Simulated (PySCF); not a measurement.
# C5H10GeO: runs on many settings

Aim: see how C5H10GeO (`C=CC/C=C\[O][GeH3]`) answers to the choice of functional, basis, grid and SCF options.

Computed with PySCF 2.14.0, with density-fitted response routines of our own, on a single molecule, in the gas phase or a continuum. Atoms count from 0, in the outputs and in this text.

### 1 The molecule as given

17 atoms, charge 0, multiplicity 1; geometry from: GFN2-xTB.

Bonds of the start (Å): C0–C1 1.32, C1–C2 1.50, C2–C3 1.50, C3–C4 1.32, C4–O5 1.35, O5–Ge6 1.75, C0–H7 1.08, C0–H8 1.08, C1–H9 1.08, C2–H10 1.09, C2–H11 1.10, C3–H12 1.08, C4–H13 1.09, Ge6–H14 1.51, Ge6–H15 1.49, Ge6–H16 1.50.

### 2 Shielding tensors: PW91/cc-pVDZ

What the job is given:

```
{"job": {"kind": "nmr", "xc": "PW91", "basis": "cc-pVDZ", "pop": true, "scf": {"guess": "atom", "conv": 1e-11}}, "charge": 0, "multiplicity": 1}
C     -1.839619     1.539042     0.660702
C     -1.894434     0.293897     0.229510
C     -0.908710    -0.313897    -0.722767
C     -0.317587    -1.566931    -0.150698
C      0.935666    -1.769273     0.228524
O      2.004095    -0.940604     0.197914
Ge     2.319968     0.760437    -0.057030
H     -2.565090     1.942258     1.346865
H     -1.064377     2.215937     0.334692
H     -2.680265    -0.370834     0.564930
H     -0.129285     0.416177    -0.961920
H     -1.430015    -0.571021    -1.652189
H     -1.005777    -2.389702    -0.023140
H      1.225200    -2.738048     0.625763
H      2.146911     1.122386    -1.509845
H      3.753964     0.781970     0.353247
H      1.442356     1.600236     0.824457
```

Method: GIAO PW91/cc-pVDZ NMR shielding, non-relativistic, gas phase.

The run is started by

```bash
OMP_NUM_THREADS=1 python probes_run.py task.json out
```

This one command runs all jobs of the session in turn.

The program printed:

```text
final grid: 134008 points
cycle   1  E = -2348.2038937599  dE =  1.778e+00  |g| = 1.382e+00  |ddm| = 9.769e+00
cycle   2  E = -2346.8483904846  dE =  1.356e+00  |g| = 2.641e+00  |ddm| = 7.779e+00
cycle   3  E = -2348.6556976832  dE = -1.807e+00  |g| = 5.386e-01  |ddm| = 5.629e+00
cycle   4  E = -2348.7056053874  dE = -4.991e-02  |g| = 2.969e-01  |ddm| = 1.184e+00
cycle   5  E = -2348.7219578595  dE = -1.635e-02  |g| = 1.295e-01  |ddm| = 5.979e-01
cycle   6  E = -2348.7261334359  dE = -4.176e-03  |g| = 4.919e-02  |ddm| = 2.479e-01
cycle   7  E = -2348.7266840093  dE = -5.506e-04  |g| = 1.932e-02  |ddm| = 9.126e-02
cycle   8  E = -2348.7267835476  dE = -9.954e-05  |g| = 4.563e-03  |ddm| = 3.162e-02
cycle   9  E = -2348.7267879254  dE = -4.378e-06  |g| = 1.575e-03  |ddm| = 9.018e-03
cycle  10  E = -2348.7267885544  dE = -6.290e-07  |g| = 4.274e-04  |ddm| = 3.331e-03
cycle  11  E = -2348.7267885966  dE = -4.216e-08  |g| = 1.676e-04  |ddm| = 1.053e-03
cycle  12  E = -2348.7267886038  dE = -7.211e-09  |g| = 1.402e-05  |ddm| = 3.757e-04
cycle  13  E = -2348.7267886039  dE = -6.003e-11  |g| = 4.528e-06  |ddm| = 3.564e-05
cycle  14  E = -2348.7267886039  dE =  7.276e-12  |g| = 3.083e-06  |ddm| = 1.581e-05
converged SCF energy = -2348.7267886039

GIAO shielding tensors (ppm)
atom      isotropic    diamagn.    paramagn.     s11        s22        s33       span
  0 C       85.616     256.062    -170.446     -7.130     95.938    168.039    175.169
  1 C       57.901     252.101    -194.200    -49.613     62.575    160.740    210.353
  2 C      157.228     252.286     -95.057    140.330    152.412    178.943     38.613
  3 C       93.350     256.777    -163.427      7.422    117.735    154.895    147.473
  4 C       56.063     252.489    -196.426    -27.210     80.368    115.032    142.242
  5 O      244.485     392.299    -147.815    148.203    226.403    358.847    210.644
  6 Ge    1559.811    2758.171   -1198.360   1439.536   1489.221   1750.677    311.141
  7 H       26.666      28.810      -2.144     24.457     25.886     29.655      5.198
  8 H       26.419      35.700      -9.281     23.323     26.353     29.581      6.258
  9 H       25.714      30.898      -5.184     23.117     25.693     28.331      5.215
 10 H       28.297      38.944     -10.647     24.692     27.654     32.544      7.852
 11 H       28.743      29.821      -1.077     25.206     27.099     33.925      8.718
 12 H       27.261      32.141      -4.880     25.085     27.221     29.477      4.392
 13 H       25.176      28.879      -3.703     21.045     26.834     27.649      6.604
 14 H       25.846      30.731      -4.885     19.710     21.805     36.022     16.312
 15 H       26.489      29.514      -3.026     18.960     22.219     38.288     19.328
 16 H       25.971      32.583      -6.613     19.405     22.432     36.075     16.670
```

It took 45 s on 1 thread of Arm Neoverse V1, shared host; peak memory 0.7 GiB.

Shifts follow as δ = σ(reference) − σ, with reference shieldings (ppm) from runs at the same level and on the same kind of geometry: ¹H TMS 31.64, ¹³C TMS 194.6, ¹⁷O H2O 343.6. The references are single molecules in the gas phase, so shifts against H2O, NH3, PH3, H3PO4 or CFCl3 are not on the usual liquid scales and can be off by tens of ppm. Atoms listed in one row are averaged.

```
        atoms                                                  environment  σ (ppm)  δ (ppm)
           C4                                 alkene carbon bearing oxygen     56.1    138.6
           C1                                                    alkene CH     57.9    136.7
           C0                                         terminal =CH2 carbon     85.6    109.0
           C3                β carbon of an enol-ether or enamine type C=C     93.4    101.3
           C2                                              allylic sp3 CH2    157.2     37.4
          H13                  hydrogen on an alkene carbon bearing oxygen    25.18     6.47
           H9                                     hydrogen on an alkene CH    25.71     5.93
H14, H15, H16                          hydrogen on a germanium bonded to O    26.10     5.54
           H8                           hydrogen on a terminal =CH2 carbon    26.42     5.23
           H7                           hydrogen on a terminal =CH2 carbon    26.67     4.98
          H12  hydrogen on a β carbon of an enol-ether or enamine type C=C    27.26     4.38
     H10, H11                               hydrogen on an allylic sp3 CH2    28.52     3.12
           O5                                       oxygen bonded to C, Ge    244.5     99.1
          Ge6                                   germanium bonded to O, 3 H     1560        –
```

Charges from the same density, by scheme (e):

```
atoms  Mulliken    IAO  Hirshfeld  ESP fit
   C0      0.02  -0.32      -0.10    -0.38
   C1     -0.07  -0.12      -0.03    -0.15
   C2      0.06  -0.25      -0.05     0.23
   C3     -0.11  -0.24      -0.09    -0.35
   C4      0.15   0.04       0.01     0.04
   O5     -0.34  -0.51      -0.18    -0.27
  Ge6      0.40   0.66       0.36     0.38
```

Mayer bond orders: C0–C1 2.05, C1–C2 1.07, C2–C3 1.07, C3–C4 1.84, C4–O5 1.17, O5–Ge6 0.99.

### 3 Nuclear shieldings: revPBE/pcSseg-1

The job, as its differences from that of step 2:

```diff
@@ -1,2 +1,2 @@
-{"job": {"kind": "nmr", "xc": "PW91", "basis": "cc-pVDZ", "pop": true, "scf": {"guess": "atom", "conv": 1e-11}}, "charge": 0, "multiplicity": 1}
+{"job": {"kind": "nmr", "xc": "revPBE", "basis": "pcSseg-1", "pop": true, "scf": {"conv": 1e-08}}, "charge": 0, "multiplicity": 1}
 C     -1.839619     1.539042     0.660702
```

With the program's defaults for keys left out, this is: GIAO revPBE/pcSseg-1 NMR shielding, non-relativistic, gas phase.

The program printed:

```text
final grid: 134008 points
cycle   1  E = -2348.0241564042  dE =  1.057e-01  |g| = 1.353e+00  |ddm| = 3.855e+00
cycle   2  E = -2347.3785001418  dE =  6.457e-01  |g| = 2.267e+00  |ddm| = 2.758e+00
cycle   3  E = -2348.1531598864  dE = -7.747e-01  |g| = 6.395e-01  |ddm| = 2.430e+00
cycle   4  E = -2348.2256337558  dE = -7.247e-02  |g| = 1.880e-01  |ddm| = 6.149e-01
cycle   5  E = -2348.2291428419  dE = -3.509e-03  |g| = 1.399e-01  |ddm| = 2.862e-01
cycle   6  E = -2348.2341667179  dE = -5.024e-03  |g| = 3.149e-02  |ddm| = 1.328e-01
cycle   7  E = -2348.2343651929  dE = -1.985e-04  |g| = 1.419e-02  |ddm| = 3.297e-02
cycle   8  E = -2348.2344155688  dE = -5.038e-05  |g| = 2.906e-03  |ddm| = 1.214e-02
cycle   9  E = -2348.2344174330  dE = -1.864e-06  |g| = 8.606e-04  |ddm| = 3.393e-03
cycle  10  E = -2348.2344176265  dE = -1.935e-07  |g| = 1.671e-04  |ddm| = 9.994e-04
cycle  11  E = -2348.2344176330  dE = -6.497e-09  |g| = 6.120e-05  |ddm| = 2.448e-04
converged SCF energy = -2348.2344176330

GIAO shielding tensors (ppm)
atom      isotropic    diamagn.    paramagn.     s11        s22        s33       span
  0 C       67.863     254.303    -186.439    -33.143     81.973    154.760    187.902
  1 C       38.866     256.400    -217.533    -78.469     47.151    147.918    226.387
  2 C      145.251     248.567    -103.316    127.111    140.420    168.221     41.110
  3 C       77.333     260.115    -182.782    -16.579    107.039    141.539    158.118
  4 C       36.028     247.077    -211.049    -54.281     66.515     95.850    150.132
  5 O      237.040     401.401    -164.361    135.725    219.098    356.296    220.571
  6 Ge    1352.524    2757.596   -1405.071   1214.373   1269.170   1574.030    359.656
  7 H       26.612      29.093      -2.481     24.330     25.697     29.807      5.477
  8 H       26.452      33.321      -6.869     23.387     26.343     29.626      6.239
  9 H       25.761      31.618      -5.857     23.242     25.666     28.377      5.135
 10 H       28.471      35.540      -7.070     24.750     27.823     32.840      8.090
 11 H       28.764      30.432      -1.669     25.071     27.103     34.117      9.047
 12 H       27.226      32.916      -5.690     24.879     27.459     29.341      4.462
 13 H       25.209      29.162      -3.953     20.953     27.068     27.607      6.654
 14 H       26.056      29.764      -3.708     20.037     22.188     35.943     15.906
 15 H       26.699      28.889      -2.190     19.278     22.513     38.307     19.029
 16 H       26.193      31.110      -4.917     19.763     22.813     36.003     16.241
```

Wall time 44 s (1 thread of Arm Neoverse V1, shared host); peak memory 0.76 GiB.

In short: δ C4 146.7, C1 143.8, C0 114.8, C3 105.4, H13 6.56, H9 6.00 ppm.

### 4 Ultraviolet spectrum: PBE0/def2-SVPD in chloroform

The job, as its differences from that of step 3:

```diff
@@ -1,2 +1,2 @@
-{"job": {"kind": "nmr", "xc": "revPBE", "basis": "pcSseg-1", "pop": true, "scf": {"conv": 1e-08}}, "charge": 0, "multiplicity": 1}
+{"job": {"kind": "uv", "xc": "PBE0", "basis": "def2-SVPD", "solvent": "chloroform", "nstates": 6, "ntriplets": 2, "tda": false, "scf": {"guess": "huckel"}}, "charge": 0, "multiplicity": 1}
 C     -1.839619     1.539042     0.660702
```

With the program's defaults for keys left out, this is: TDDFT PBE0/def2-SVPD, vertical, IEF-PCM chloroform (non-equilibrium linear response), core orbitals frozen in the response.

The program printed:

```text
final grid: 134008 points
cycle   1  E = -2341.5223264294  dE =  3.224e+00  |g| = 4.366e+00  |ddm| = 1.059e+01
cycle   2  E = -2306.7856106997  dE =  3.474e+01  |g| = 9.179e+00  |ddm| = 4.056e+01
cycle   3  E = -2346.5031754299  dE = -3.972e+01  |g| = 2.472e+00  |ddm| = 4.016e+01
cycle   4  E = -2347.2349080668  dE = -7.317e-01  |g| = 1.287e+00  |ddm| = 5.819e+00
cycle   5  E = -2347.6523860345  dE = -4.175e-01  |g| = 4.387e-01  |ddm| = 4.031e+00
cycle   6  E = -2347.6830857921  dE = -3.070e-02  |g| = 2.523e-01  |ddm| = 1.260e+00
cycle   7  E = -2347.6967231095  dE = -1.364e-02  |g| = 6.114e-02  |ddm| = 4.734e-01
cycle   8  E = -2347.6975941775  dE = -8.711e-04  |g| = 1.490e-02  |ddm| = 1.543e-01
cycle   9  E = -2347.6976415875  dE = -4.741e-05  |g| = 5.980e-03  |ddm| = 3.992e-02
cycle  10  E = -2347.6976476463  dE = -6.059e-06  |g| = 1.065e-03  |ddm| = 9.448e-03
cycle  11  E = -2347.6976478566  dE = -2.104e-07  |g| = 5.202e-04  |ddm| = 2.856e-03
cycle  12  E = -2347.6976479197  dE = -6.304e-08  |g| = 9.993e-05  |ddm| = 9.227e-04
cycle  13  E = -2347.6976479221  dE = -2.421e-09  |g| = 1.801e-05  |ddm| = 3.250e-04
cycle  14  E = -2347.6976479222  dE = -5.912e-11  |g| = 8.429e-06  |ddm| = 6.143e-05
converged SCF energy = -2347.6976479222

Static polarisability (au): isotropic 115.871, principal 94.320 123.430 129.863

Singlet excitations
state   eV       nm        f      main configurations
  1   5.5141    224.8   0.00079   H->L 0.56, H->L+1 0.41
  2   5.6798    218.3   0.08621   H->L+1 0.54, H->L 0.42
  3   6.0771    204.0   0.01731   H->L+2 0.93
  4   6.5776    188.5   0.01433   H->L+4 0.70, H->L+3 0.20
  5   6.7304    184.2   0.18251   H->L+3 0.52, H->L+4 0.18, H-1->L 0.17
  6   6.8668    180.6   0.00251   H-1->L+1 0.64, H-1->L 0.32

Triplet excitations (Tamm-Dancoff, eV): 4.3235 4.4867
```

Wall time 62 s (1 thread of Arm Neoverse V1, shared host); peak memory 1.2 GiB.

The orbitals next to the gap, with their largest atomic shares:

```
orbital     eV                         atoms
 HOMO−3  -9.49  Ge6 26 %, H16 17 %, H14 14 %
 HOMO−2  -8.70     O5 42 %, Ge6 16 %, C4 9 %
 HOMO−1  -7.54      C0 38 %, C1 34 %, C2 8 %
   HOMO  -6.51     C3 33 %, C4 24 %, O5 22 %
   LUMO   0.16    C1 20 %, C0 18 %, Ge6 16 %
 LUMO+1   0.21    Ge6 27 %, O5 10 %, H16 9 %
 LUMO+2   0.52  Ge6 45 %, H14 11 %, H15 10 %
```

With each of the 6 states as a Gaussian band of 0.4 eV half-width at 1/e, the curve within the window shown has maxima at 217 nm (ε 3,800), 185 nm (ε 8,000) L/(mol cm). Beyond the last state computed it falls off for lack of states. The curve at chosen wavelengths:

(nm, ε (L/mol/cm)): (173, 2372), (176, 4221), (179, 6188), (182, 7622), (186, 7920), (189, 6991), (192, 5570), (195, 4184), (198, 3183), (201, 2688), (205, 2703), (208, 3021), (211, 3406), (214, 3706), (217, 3815), (220, 3691), (224, 3207), (227, 2692), (230, 2136), (233, 1608), (236, 1153), (239, 790), (243, 447), (246, 279), (249, 168), (252, 98)

Ground-state properties from the same run:

```
           property  computed
  dipole moment (D)      1.17
polarisability (Å³)     17.17
 HOMO–LUMO gap (eV)      6.67
      −ε(HOMO) (eV)      6.51
```

[end of part 1 of 2]
